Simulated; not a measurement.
**Cs2Be: one candidate structure**

Where does Cs2Be go from the start given, fluorite type (Fm-3m, No. 225)?

Program: an electronic-structure code. Level of theory: DFT PBE, scalar-relativistic, plane waves, PAW. These are calculated values, not measurements.

## 1. The system as given

It takes space group Fm-3m (No. 225, cubic). The conventional cell has a = 7.279 Å, b = 7.279 Å, c = 7.279 Å, α = 90.00°, β = 90.00°, γ = 90.00°. Around Cs (site symmetry -43m) lie 4 Be at 3.15 Å. Be (site symmetry m-3m) is surrounded by 8 Cs at 3.15 Å.

As a file:

```cif
data_structure
_symmetry_space_group_name_H-M 'P 1'
_symmetry_Int_Tables_number 1
_cell_length_a 5.1471
_cell_length_b 5.1471
_cell_length_c 5.1471
_cell_angle_alpha 60.000
_cell_angle_beta 60.000
_cell_angle_gamma 60.000
_cell_volume 96.42
loop_
_atom_site_label
_atom_site_type_symbol
_atom_site_fract_x
_atom_site_fract_y
_atom_site_fract_z
_atom_site_occupancy
Cs1 Cs 0.25000 0.25000 0.25000 1
Cs2 Cs 0.75000 0.75000 0.75000 1
Be1 Be 0.00000 0.00000 0.00000 1
```

## 2. Probe: one point at the start

Contents of input.yaml:

```yaml
crystal:
  lattice:
    - [0.0, 3.6395644722, 3.6395644722]
    - [3.6395644722, 0.0, 3.6395644722]
    - [3.6395644722, 3.6395644722, 0.0]
  atoms:
    - { symbol: Cs, position: [0.25, 0.25, 0.25] }
    - { symbol: Cs, position: [0.75, 0.75, 0.75] }
    - { symbol: Be, position: [0.0, 0.0, 0.0] }
basis:
  ecutwfc: 420
kpoints:
  mp_grid: { grid: [4, 4, 4] }
hamiltonian:
  xc: pbe
scf:
  occupations: { method: gaussian, width: 0.1 }
  lower_state_search: "off"
output:
  forces: true
  stress: true
  eigenvalues: true
```

On the command line:

```
dft run input.yaml --threads 1 --pin off --max-ram 2560MiB --backend cpu --events-out ev --progress --plain --runs-dir out
```

The program printed, shortened:

```text
[...]
SCF converged after 6 iterations
Free energy (F): -11430.337705 eV
[...]
E sigma→0 (E₀):  -11430.331899 eV
Entropy (-TS):   -0.011612 eV (-3.871 meV/atom)
Fermi energy:    8.063292 eV
[...]
--- Forces (eV/Å), atoms counted from 1 ---
  atom   1  Cs    -0.00000000    -0.00000000    -0.00000000
  atom   2  Cs    -0.00000000     0.00000000    -0.00000000
  atom   3  Be    -0.00000000     0.00000000     0.00000000
[...]
--- Stress (GPa, compression-positive) ---
        9.065864      -0.000000       0.000000
        0.000000       9.065864       0.000000
        0.000000       0.000000       9.065864
  P = ⅓ Tr σ = 9.0659 GPa (90.659 kbar)
--- Band table (eV; the first three rows and the last of 8) ---
  k-point 0: bands = ["-15.2425", "-14.4847", "-2.4226", "-2.4226", "-2.4226", "-1.0845", "-1.0845", "-1.0845", "4.6257", "7.1637", "7.1637", "7.1637", "9.3187", "9.3187"]
[...]
```

It took 0.64 s on 1 thread of Intel Xeon 6975P-C (Granite Rapids), shared host; peak memory 0.34 GiB.

Read-out: pressure 9.1 GPa, largest force 0.00 eV/Å, gap on this mesh none (metal). Stress or forces are large, so a loose relaxation on a coarse mesh comes first.

## 3. Coarse relaxation

Edit input.yaml of step 2 so:

```diff
@@ -22 +22,6 @@
   eigenvalues: true
+relax:
+  adjacent_minimum: "off"
+  f_tol: 0.04
+  max_steps: 70
+  cell: { stress_tol: 0.4 }
```

On the command line:

```
dft run input.yaml --threads 1 --pin off --max-ram 2560MiB --backend cpu --events-out ev --progress --plain --runs-dir out
```

The program printed:

```text
Warning: RAYON_NUM_THREADS=1 ignored (pool sized by the plan → 1); use --threads N
Engine: dft, x86_64-unknown-linux-gnu
Pseudopotentials: kind: paw
Pseudopotential: Cs, paw, valence charge 9, recommended cutoff 420 eV (normal), Cs.paw
Pseudopotential: Be, paw, valence charge 2, recommended cutoff 420 eV (normal), Be.paw
Functional definition: PBE
  parameter kappa = 0.804
  parameter beta = 0.06672455060314922
  exchange = pbe_x(kappa = kappa, mu = beta*pi^2/3)
  correlation = pbe_c(beta = beta)
Crystal: 3 atoms, lattice volume = 96.422 Å³
Basis set: ecut = 420 eV, 1893 PW (Γ), exchange–correlation on 72×72×72 points (8 copies of the dense FFT grid, shifted against one another)
Bands: 14, of which v1, the nominal top of the filled ones, is band 10 counted from 1 (9 counted from 0)
Symmetry: 48 space group operations
Space group: Fm-3m (ITA 225), of the structure as read, at distance tolerance 4.6e-5 Å
k-points: 8 of 64
Non-local potential: Cs, projectors of the file, l = 0: 3, l = 1: 2, l = 2: 2, l = 3: 2
Non-local potential: Be, projectors of the file, l = 0: 2, l = 1: 2, l = 2: 1
PAW form: soft (Blöchl's): semilocal exchange-correlation on the pseudo side does not see the compensation charge
PAW one-centre angular grid: Cs, 194 points (default); XC on 64 Gauss nodes
PAW one-centre angular grid: Be, 110 points (default); XC on 64 Gauss nodes
Initial density: superposition of atomic densities (neutral atoms: chi_scale 0, normalization atom), corrected by the library's trained network
Initial wavefunctions: pseudopotential atomic-orbital guess
Functional: x = pbe(κ = 0.804, μ = 0.2195149727645171), c = pbe(β = 0.06672455060314922)
SCF iter   1: F=—  HF=-11430.349887 eV  |F-HF|=—  |Δ(HF+E_count)|=         —  Δρ=3.75e-3  dr2=4.16e-2  ethr=1.77e-3  ⟨swp⟩=7.9  Hψ=675  notcnv=0
preconditioner: auto → none  [insulator: Δε(μ)=0.191 eV  Ē_g=9.400 eV  σ=0.100 eV  W_gap=0.64  n_scr=14 (ndim 8)  ℏωp=15.1 eV  f_vac=0.000  D(μ)=2.33/eV (n_scr^D=14)  ε∞_Penn≈3.6]
SCF iter   2: F=—  HF=-11430.337305 eV  |F-HF|=—  |Δ(HF+E_count)|=   1.26e-2  Δρ=7.76e-4  dr2=5.00e-4  ethr=2.08e-4  ⟨swp⟩=2.0  Hψ=211  notcnv=0
SCF iter   3: F=—  HF=-11430.337560 eV  |F-HF|=—  |Δ(HF+E_count)|=   2.54e-4  Δρ=3.76e-4  dr2=1.08e-4  ethr=2.50e-6  ⟨swp⟩=2.9  Hψ=194  notcnv=0
SCF iter   4: F=—  HF=-11430.337677 eV  |F-HF|=—  |Δ(HF+E_count)|=   1.18e-4  Δρ=1.74e-4  dr2=2.54e-5  ethr=5.40e-7  ⟨swp⟩=2.6  Hψ=178  notcnv=0
SCF iter   5: F=—  HF=-11430.337704 eV  |F-HF|=—  |Δ(HF+E_count)|=   2.63e-5  Δρ=3.79e-5  dr2=1.07e-6  ethr=1.27e-7  ⟨swp⟩=2.9  Hψ=194  notcnv=0
SCF iter   6: F=-11430.337705 eV  HF=-11430.337705 eV  |F-HF|=1.48e-8  |Δ(HF+E_count)|=   9.98e-7  Δρ=4.68e-6  dr2=1.64e-8  ethr=5.00e-10  ⟨swp⟩=6.6  Hψ=586  notcnv=0
SCF 1 converged in 6 iterations: F = -11430.337705 eV  dr2 = 1.64e-8
relax step   1: F+E_penalty+E_count = -11430.33770469 eV  Δ(F+E_penalty+E_count) = +0.000e0 eV  max|allowed force component| = 8.481e-18 eV/Å  Δτ_max = 0.0000 Å  P = +9.066 GPa  Ω = 96.422 Å³  (6 SCF iters, dr2 threshold 1.00e-7 eV, accepted)
Crystal: 3 atoms, lattice volume = 111.223 Å³
Basis set: ecut = 420 eV, 2109 PW (Γ), exchange–correlation on 72×72×72 points (8 copies of the dense FFT grid, shifted against one another)
Initial density: handed on by an earlier stage of this run
Initial wavefunctions: those handed on with the density
iter 1 solved again at ethr=4.49e-4 eV; its pass at ethr=3.10e-3 eV (dr2=8.98e-2 eV) is discarded
SCF iter   1: F=—  HF=-11431.007570 eV  |F-HF|=—  |Δ(HF+E_count)|=         —  Δρ=4.97e-3  dr2=9.06e-2  ethr=4.49e-4  ⟨swp⟩=1.0  Hψ=843  notcnv=0
preconditioner: auto → none  [insulator: Δε(μ)=0.303 eV  Ē_g=9.235 eV  σ=0.100 eV  W_gap=0.63  n_scr=14 (ndim 8)  ℏωp=14.1 eV  f_vac=0.000  D(μ)=4.18/eV (n_scr^D=26)  ε∞_Penn≈3.3]
SCF iter   2: F=—  HF=-11430.974818 eV  |F-HF|=—  |Δ(HF+E_count)|=   3.28e-2  Δρ=9.42e-4  dr2=2.12e-3  ethr=4.49e-4  ⟨swp⟩=2.8  Hψ=193  notcnv=0
SCF iter   3: F=—  HF=-11430.974355 eV  |F-HF|=—  |Δ(HF+E_count)|=   4.63e-4  Δρ=3.86e-4  dr2=2.00e-4  ethr=1.06e-5  ⟨swp⟩=2.2  Hψ=198  notcnv=0
SCF iter   4: F=—  HF=-11430.974330 eV  |F-HF|=—  |Δ(HF+E_count)|=   2.50e-5  Δρ=5.08e-5  dr2=3.21e-6  ethr=1.00e-6  ⟨swp⟩=2.2  Hψ=182  notcnv=0
SCF iter   5: F=-11430.974331 eV  HF=-11430.974331 eV  |F-HF|=8.38e-8  |Δ(HF+E_count)|=   1.02e-6  Δρ=1.01e-5  dr2=9.61e-8  ethr=1.50e-9  ⟨swp⟩=6.6  Hψ=563  notcnv=0
SCF 2 converged in 5 iterations: F = -11430.974331 eV  dr2 = 9.61e-8
relax step   2: F+E_penalty+E_count = -11430.97433112 eV  Δ(F+E_penalty+E_count) = -6.366e-1 eV  max|allowed force component| = 4.240e-18 eV/Å  Δτ_max = 0.0000 Å  P = +5.215 GPa  Ω = 111.223 Å³  energy of the carried Pulay correction = -3.326e-4 eV  (5 SCF iters, dr2 threshold 3.00e-7 eV, accepted)
Crystal: 3 atoms, lattice volume = 127.465 Å³
Basis set: ecut = 420 eV, 2445 PW (Γ), exchange–correlation on 72×72×72 points (8 copies of the dense FFT grid, shifted against one another)
iter 1 solved again at ethr=4.31e-4 eV; its pass at ethr=3.10e-3 eV (dr2=8.62e-2 eV) is discarded
SCF iter   1: F=—  HF=-11431.415504 eV  |F-HF|=—  |Δ(HF+E_count)|=         —  Δρ=4.32e-3  dr2=8.68e-2  ethr=4.31e-4  ⟨swp⟩=1.1  Hψ=873  notcnv=0
preconditioner: auto → Kerker (q_TF=auto, 2.004 Å⁻¹)  [metal: Δε(μ)=0.036 eV  Ē_g=9.266 eV  σ=0.100 eV  W_gap=0.20  n_scr=14 (ndim 8)  ℏωp=13.2 eV  f_vac=0.000  D(μ)=3.57/eV (n_scr^D=26)]
SCF iter   2: F=—  HF=-11431.397416 eV  |F-HF|=—  |Δ(HF+E_count)|=   1.81e-2  Δρ=2.57e-3  dr2=3.32e-2  ethr=4.31e-4  ⟨swp⟩=1.4  Hψ=118  notcnv=0
SCF iter   3: F=—  HF=-11431.387077 eV  |F-HF|=—  |Δ(HF+E_count)|=   1.03e-2  Δρ=4.88e-4  dr2=3.63e-4  ethr=1.66e-4  ⟨swp⟩=2.0  Hψ=142  notcnv=0
SCF iter   4: F=—  HF=-11431.387267 eV  |F-HF|=—  |Δ(HF+E_count)|=   1.90e-4  Δρ=9.92e-5  dr2=2.65e-5  ethr=1.82e-6  ⟨swp⟩=2.0  Hψ=213  notcnv=0
SCF iter   5: F=—  HF=-11431.387261 eV  |F-HF|=—  |Δ(HF+E_count)|=   6.25e-6  Δρ=3.19e-5  dr2=3.13e-6  ethr=1.33e-7  ⟨swp⟩=2.0  Hψ=131  notcnv=0
SCF iter   6: F=—  HF=-11431.387261 eV  |F-HF|=—  |Δ(HF+E_count)|=   6.20e-7  Δρ=1.28e-5  dr2=6.97e-7  ethr=1.57e-8  ⟨swp⟩=2.0  Hψ=138  notcnv=0
SCF iter   7: F=-11431.387261 eV  HF=-11431.387261 eV  |F-HF|=2.34e-8  |Δ(HF+E_count)|=   7.66e-8  Δρ=4.32e-6  dr2=5.08e-8  ethr=1.50e-9  ⟨swp⟩=5.4  Hψ=516  notcnv=0
SCF 3 converged in 7 iterations: F = -11431.387261 eV  dr2 = 5.08e-8
relax step   3: F+E_penalty+E_count = -11431.38726123 eV  Δ(F+E_penalty+E_count) = -4.129e-1 eV  max|allowed force component| = 1.079e-17 eV/Å  Δτ_max = 0.0000 Å  P = +3.136 GPa  Ω = 127.465 Å³  energy of the carried Pulay correction = -6.474e-4 eV  (7 SCF iters, dr2 threshold 3.00e-7 eV, accepted)
Crystal: 3 atoms, lattice volume = 145.217 Å³
Basis set: ecut = 420 eV, 2741 PW (Γ), exchange–correlation on 72×72×72 points (8 copies of the dense FFT grid, shifted against one another)
iter 1 solved again at ethr=2.21e-4 eV; its pass at ethr=3.10e-3 eV (dr2=4.42e-2 eV) is discarded
SCF iter   1: F=—  HF=-11431.663940 eV  |F-HF|=—  |Δ(HF+E_count)|=         —  Δρ=2.86e-3  dr2=4.56e-2  ethr=2.21e-4  ⟨swp⟩=1.0  Hψ=821  notcnv=0
preconditioner: auto → none  [insulator: Δε(μ)=0.302 eV  Ē_g=9.213 eV  σ=0.100 eV  W_gap=0.84  n_scr=14 (ndim 8)  ℏωp=12.3 eV  f_vac=0.000  D(μ)=2.79/eV (n_scr^D=14)  ε∞_Penn≈2.8]
SCF iter   2: F=—  HF=-11431.648193 eV  |F-HF|=—  |Δ(HF+E_count)|=   1.57e-2  Δρ=5.79e-4  dr2=9.07e-4  ethr=2.21e-4  ⟨swp⟩=2.2  Hψ=159  notcnv=0
SCF iter   3: F=—  HF=-11431.648101 eV  |F-HF|=—  |Δ(HF+E_count)|=   9.19e-5  Δρ=2.53e-4  dr2=7.36e-5  ethr=4.53e-6  ⟨swp⟩=2.6  Hψ=198  notcnv=0
SCF iter   4: F=—  HF=-11431.648069 eV  |F-HF|=—  |Δ(HF+E_count)|=   3.24e-5  Δρ=4.83e-5  dr2=4.20e-6  ethr=3.68e-7  ⟨swp⟩=2.5  Hψ=165  notcnv=0
SCF iter   5: F=-11431.648072 eV  HF=-11431.648072 eV  |F-HF|=7.56e-8  |Δ(HF+E_count)|=   3.11e-6  Δρ=7.16e-6  dr2=1.32e-7  ethr=1.50e-9  ⟨swp⟩=8.0  Hψ=653  notcnv=0
SCF 4 converged in 5 iterations: F = -11431.648072 eV  dr2 = 1.32e-7
relax step   4: F+E_penalty+E_count = -11431.64807186 eV  Δ(F+E_penalty+E_count) = -2.608e-1 eV  max|allowed force component| = 3.662e-17 eV/Å  Δτ_max = 0.0000 Å  P = +1.636 GPa  Ω = 145.217 Å³  energy of the carried Pulay correction = -9.441e-4 eV  (5 SCF iters, dr2 threshold 3.00e-7 eV, accepted)
Crystal: 3 atoms, lattice volume = 164.544 Å³
Basis set: ecut = 420 eV, 3215 PW (Γ), exchange–correlation on 72×72×72 points (8 copies of the dense FFT grid, shifted against one another)
iter 1 solved again at ethr=1.20e-4 eV; its pass at ethr=3.10e-3 eV (dr2=2.41e-2 eV) is discarded
SCF iter   1: F=—  HF=-11431.784127 eV  |F-HF|=—  |Δ(HF+E_count)|=         —  Δρ=1.94e-3  dr2=2.49e-2  ethr=1.20e-4  ⟨swp⟩=1.9  Hψ=858  notcnv=0
preconditioner: auto → none  [insulator: Δε(μ)=0.105 eV  Ē_g=9.190 eV  σ=0.100 eV  W_gap=0.51  n_scr=14 (ndim 8)  ℏωp=11.6 eV  f_vac=0.000  D(μ)=2.40/eV (n_scr^D=14)  ε∞_Penn≈2.6]
SCF iter   2: F=—  HF=-11431.775716 eV  |F-HF|=—  |Δ(HF+E_count)|=   8.41e-3  Δρ=4.54e-4  dr2=7.05e-4  ethr=1.20e-4  ⟨swp⟩=2.1  Hψ=153  notcnv=0
SCF iter   3: F=—  HF=-11431.775707 eV  |F-HF|=—  |Δ(HF+E_count)|=   8.92e-6  Δρ=2.04e-4  dr2=5.97e-5  ethr=3.53e-6  ⟨swp⟩=2.0  Hψ=137  notcnv=0
SCF iter   4: F=—  HF=-11431.775711 eV  |F-HF|=—  |Δ(HF+E_count)|=   3.78e-6  Δρ=3.81e-5  dr2=2.05e-6  ethr=2.99e-7  ⟨swp⟩=2.5  Hψ=181  notcnv=0
SCF iter   5: F=-11431.775715 eV  HF=-11431.775715 eV  |F-HF|=6.45e-8  |Δ(HF+E_count)|=   3.42e-6  Δρ=4.85e-6  dr2=5.01e-8  ethr=1.50e-9  ⟨swp⟩=8.1  Hψ=661  notcnv=0
SCF 5 converged in 5 iterations: F = -11431.775715 eV  dr2 = 5.01e-8
relax step   5: F+E_penalty+E_count = -11431.77571473 eV  Δ(F+E_penalty+E_count) = -1.276e-1 eV  max|allowed force component| = 4.742e-17 eV/Å  Δτ_max = 0.0000 Å  P = +0.554 GPa  Ω = 164.544 Å³  energy of the carried Pulay correction = -1.223e-3 eV  (5 SCF iters, dr2 threshold 3.00e-7 eV, accepted)
Crystal: 3 atoms, lattice volume = 176.546 Å³
Basis set: ecut = 420 eV, 3479 PW (Γ), exchange–correlation on 72×72×72 points (8 copies of the dense FFT grid, shifted against one another)
iter 1 solved again at ethr=2.77e-5 eV; its pass at ethr=3.10e-3 eV (dr2=5.54e-3 eV) is discarded
SCF iter   1: F=—  HF=-11431.800445 eV  |F-HF|=—  |Δ(HF+E_count)|=         —  Δρ=8.81e-4  dr2=5.54e-3  ethr=2.77e-5  ⟨swp⟩=2.1  Hψ=848  notcnv=0
preconditioner: auto → none  [insulator: Δε(μ)=0.265 eV  Ē_g=9.194 eV  σ=0.100 eV  W_gap=0.53  n_scr=14 (ndim 8)  ℏωp=11.2 eV  f_vac=0.000  D(μ)=2.66/eV (n_scr^D=14)  ε∞_Penn≈2.5]
SCF iter   2: F=—  HF=-11431.798690 eV  |F-HF|=—  |Δ(HF+E_count)|=   1.76e-3  Δρ=2.36e-4  dr2=1.70e-4  ethr=2.77e-5  ⟨swp⟩=2.0  Hψ=133  notcnv=0
SCF iter   3: F=—  HF=-11431.798723 eV  |F-HF|=—  |Δ(HF+E_count)|=   3.32e-5  Δρ=1.13e-4  dr2=1.39e-5  ethr=8.50e-7  ⟨swp⟩=2.0  Hψ=130  notcnv=0
SCF iter   4: F=—  HF=-11431.798747 eV  |F-HF|=—  |Δ(HF+E_count)|=   2.40e-5  Δρ=2.30e-5  dr2=7.41e-7  ethr=6.95e-8  ⟨swp⟩=3.0  Hψ=175  notcnv=0
SCF iter   5: F=-11431.798748 eV  HF=-11431.798748 eV  |F-HF|=1.06e-8  |Δ(HF+E_count)|=   1.50e-6  Δρ=2.86e-6  dr2=1.95e-8  ethr=1.50e-9  ⟨swp⟩=7.0  Hψ=613  notcnv=0
SCF 6 converged in 5 iterations: F = -11431.798748 eV  dr2 = 1.95e-8
relax step   6: F+E_penalty+E_count = -11431.79874841 eV  Δ(F+E_penalty+E_count) = -2.303e-2 eV  max|allowed force component| = 5.513e-17 eV/Å  Δτ_max = 0.0000 Å  P = +0.088 GPa  Ω = 176.546 Å³  energy of the carried Pulay correction = -1.377e-3 eV  (5 SCF iters, dr2 threshold 3.00e-7 eV, accepted)
Basis set: ecut = 420 eV, 3479 PW (Γ), exchange–correlation on 90×90×90 points (8 copies of the dense FFT grid, shifted against one another)
Initial wavefunctions: pseudopotential atomic-orbital guess (no wavefunctions were taken with the density)
iter 1 solved again at ethr=1.75e-6 eV; its pass at ethr=3.10e-3 eV (dr2=3.50e-4 eV) is discarded
SCF iter   1: F=—  HF=-11431.834977 eV  |F-HF|=—  |Δ(HF+E_count)|=         —  Δρ=7.25e-4  dr2=1.50e-4  ethr=1.75e-6  ⟨swp⟩=3.0  Hψ=979  notcnv=0
preconditioner: auto → none  [insulator: Δε(μ)=0.257 eV  Ē_g=9.161 eV  σ=0.100 eV  W_gap=0.52  n_scr=14 (ndim 8)  ℏωp=11.2 eV  f_vac=0.000  D(μ)=2.66/eV (n_scr^D=14)  ε∞_Penn≈2.5]
SCF iter   2: F=—  HF=-11431.835362 eV  |F-HF|=—  |Δ(HF+E_count)|=   3.86e-4  Δρ=3.66e-4  dr2=3.37e-5  ethr=7.48e-7  ⟨swp⟩=3.0  Hψ=189  notcnv=0
SCF iter   3: F=—  HF=-11431.835504 eV  |F-HF|=—  |Δ(HF+E_count)|=   1.42e-4  Δρ=3.90e-5  dr2=2.93e-6  ethr=1.69e-7  ⟨swp⟩=2.0  Hψ=195  notcnv=0
SCF iter   4: F=—  HF=-11431.835504 eV  |F-HF|=—  |Δ(HF+E_count)|=   5.82e-7  Δρ=8.36e-6  dr2=6.48e-8  ethr=1.46e-8  ⟨swp⟩=2.0  Hψ=133  notcnv=0
SCF iter   5: F=—  HF=-11431.835531 eV  |F-HF|=—  |Δ(HF+E_count)|=   2.75e-5  Δρ=1.51e-6  dr2=2.84e-9  ethr=3.24e-10  ⟨swp⟩=3.0  Hψ=199  notcnv=0
SCF iter   6: F=-11431.835531 eV  HF=-11431.835531 eV  |F-HF|=5.46e-12  |Δ(HF+E_count)|=   3.39e-9  Δρ=1.25e-7  dr2=5.60e-11  ethr=9.60e-12  ⟨swp⟩=5.0  Hψ=445  notcnv=0
SCF 7 converged in 6 iterations: F = -11431.835531 eV  dr2 = 5.60e-11
relax step   7: F+E_penalty+E_count = -11431.83553103 eV  Δ(F+E_penalty+E_count) = -3.678e-2 eV  max|allowed force component| = 4.510e-17 eV/Å  Δτ_max = 0.0000 Å  P = +0.291 GPa  Ω = 176.546 Å³  stress off target by 2.91e-1 GPa  SCF on the basis re-selected at this cell (its energy is not comparable with the rows above)  (6 SCF iters)
basis re-selected at this cell: Δ(F+E_penalty+E_count) = -3.678e-2 eV, ΔP = +0.203 GPa vs the last step (what re-selecting the basis moved, of the pressure what is left beyond the Pulay correction that the steps carried, after the strain that the cell walked since its last selection, with what the two solves' SCF thresholds leave and, on support functions, any second-order correction that the steps lacked; it is no measure of the basis error at this ecutwfc). The dense FFT grid was sized anew with the basis: this SCF ran on 45×45×45 points, the steps before it on 36×36×36, so part of this shift can come from that change (see relax.cell in the input reference). This SCF's stress stands 2.91e-1 GPa from its target on what of the cell is left free (relax.cell.stress_tol is 4.00e-1 GPa) and its largest allowed force component is 4.51e-17 eV/Å (relax.f_tol is 4.00e-2 eV/Å): within both
SCF converged after 6 iterations
Free energy (F): -11431.835531 eV
Harris-Foulkes:  -11431.835531 eV  (|F-HF|=5.46e-12)
Internal energy: -11431.822235 eV  (E = F + TS)
E sigma→0 (E₀):  -11431.828883 eV
Entropy (-TS):   -0.013296 eV (-4.432 meV/atom)
Fermi energy:    3.502629 eV
--- Per-component energies (eV) ---
  E_band       = -149.214865
  E_kinetic    = 296.301796
  E_local      = -665.307338  (includes V_loc(G=0)·N_el)
  E_nonlocal   = 66.776954
  E_hartree    = 231.632253
  E_xc         = -363.313492
  E_vxc        = -267.101098  (∫ρ·V_xc dr)
  E_paw        = -10193.157106  (= ΣΔE_a)
  E_vpaw       = -43.149764  (= ΣTr[D̂ρ^β])
  E_aug_tail   = -0.000003  (compensation charges beyond the density's cutoff)
  E_ewald      = -804.755299
  E_smearing   = -0.013296  (= −TS)
  E_closure    = 0.000000  (closes the sum)
  Σ components = -11431.835531   (vs F -11431.835531, Δ=0.00e0)
--- Forces (eV/Å), atoms counted from 1 ---
  atom   1  Cs     0.00000000     0.00000000     0.00000000
  atom   2  Cs     0.00000000    -0.00000000    -0.00000000
  atom   3  Be    -0.00000000     0.00000000     0.00000000
  max |Σ_I F_I| component: 1.62e-17 eV/Å
--- Stress (GPa, compression-positive) ---
        0.291207       0.000000       0.000000
        0.000000       0.291207       0.000000
        0.000000       0.000000       0.291207
  P = ⅓ Tr σ = 0.2912 GPa (2.912 kbar)
--- Band table (eV; the first three rows and the last of 8) ---
  k-point 0: bands = ["-19.7162", "-19.6288", "-6.6794", "-6.6794", "-6.6794", "-6.3459", "-6.3459", "-6.3459", "0.2009", "3.5061", "3.5061", "3.5061", "4.8016", "5.2390"]
  k-point 1: bands = ["-19.7031", "-19.6413", "-6.6524", "-6.6372", "-6.6372", "-6.4229", "-6.4017", "-6.4017", "0.4909", "3.1818", "3.7241", "3.7241", "5.5091", "5.5091"]
  k-point 2: bands = ["-19.6719", "-19.6719", "-6.5715", "-6.5522", "-6.5301", "-6.5301", "-6.5224", "-6.5224", "0.7969", "3.1736", "3.9955", "3.9955", "5.6936", "5.9481"]
  k-point 7: bands = ["-19.6716", "-19.6716", "-6.8082", "-6.7915", "-6.5350", "-6.5350", "-6.2760", "-6.2736", "0.9197", "3.5093", "3.5093", "4.3300", "4.4017", "6.0763"]
--- Relaxed structure (6 steps of the walk, 6 accepted, 1 SCFs on fresh bases) ---
  F+E_penalty+E_count = -11431.83553103 eV   max|allowed force component| = 4.510e-17 eV/Å   (the final SCF, on the basis selected at the relaxed cell)
  cell:  # Å, volume = 176.5463 Å³
    - [2.7649359607409804e-33, 4.45255767108176, 4.45255767108176]
    - [4.45255767108176, 1.479250193300001e-33, 4.45255767108176]
    - [4.45255767108176, 4.45255767108176, -1.7923369201650306e-34]
  atoms:
    - { symbol: Cs, position: [0.24999999999999997, 0.24999999999999997, 0.24999999999999997] }
    - { symbol: Cs, position: [0.7499999999999999, 0.7499999999999999, 0.7499999999999999] }
    - { symbol: Be, position: [-1.0113619132684932e-34, 1.0003376435201367e-34, 4.007781398100412e-36] }
```

Wall time 4.5 s (1 thread of Intel Xeon 6975P-C (Granite Rapids), shared host); peak memory 0.42 GiB.

Relaxation path:

| step | energy from step 1 (eV/cell) | largest force component (eV/Å) | pressure (GPa) | volume (Å³) |
| --- | --- | --- | --- | --- |
| 1 | 0.0000 | 0.0000 | 9.07 | 96.42 |
| 2 | -0.6366 | 0.0000 | 5.22 | 111.22 |
| 3 | -1.0496 | 0.0000 | 3.14 | 127.47 |
| 4 | -1.3104 | 0.0000 | 1.64 | 145.22 |
| 5 | -1.4380 | 0.0000 | 0.55 | 164.54 |
| 6 | -1.4610 | 0.0000 | 0.09 | 176.55 |
| 7 | -1.4978 | 0.0000 | 0.29 | 176.55 |

Step 1 is the start. Step 7 repeats the geometry before it on a plane-wave basis chosen anew for that cell, so its energy need not be comparable with the rows above.

Lengths and angles in the start's conventional setting:

|  | before | after | change |
| --- | --- | --- | --- |
| a (Å) | 7.279 | 8.905 | +22.3 % |
| b (Å) | 7.279 | 8.905 | +22.3 % |
| c (Å) | 7.279 | 8.905 | +22.3 % |
| volume (Å³/atom) | 32.14 | 58.85 | +83.1 % |
| shortest distance (Å) | 3.152 | 3.856 | +22.3 % |
| space group (0.01 Å) | Fm-3m | Fm-3m | same |

Forces and stress were held to the start's 48 operations: a distortion of lower symmetry was not tested.

(Continued in part 2 of 3.)
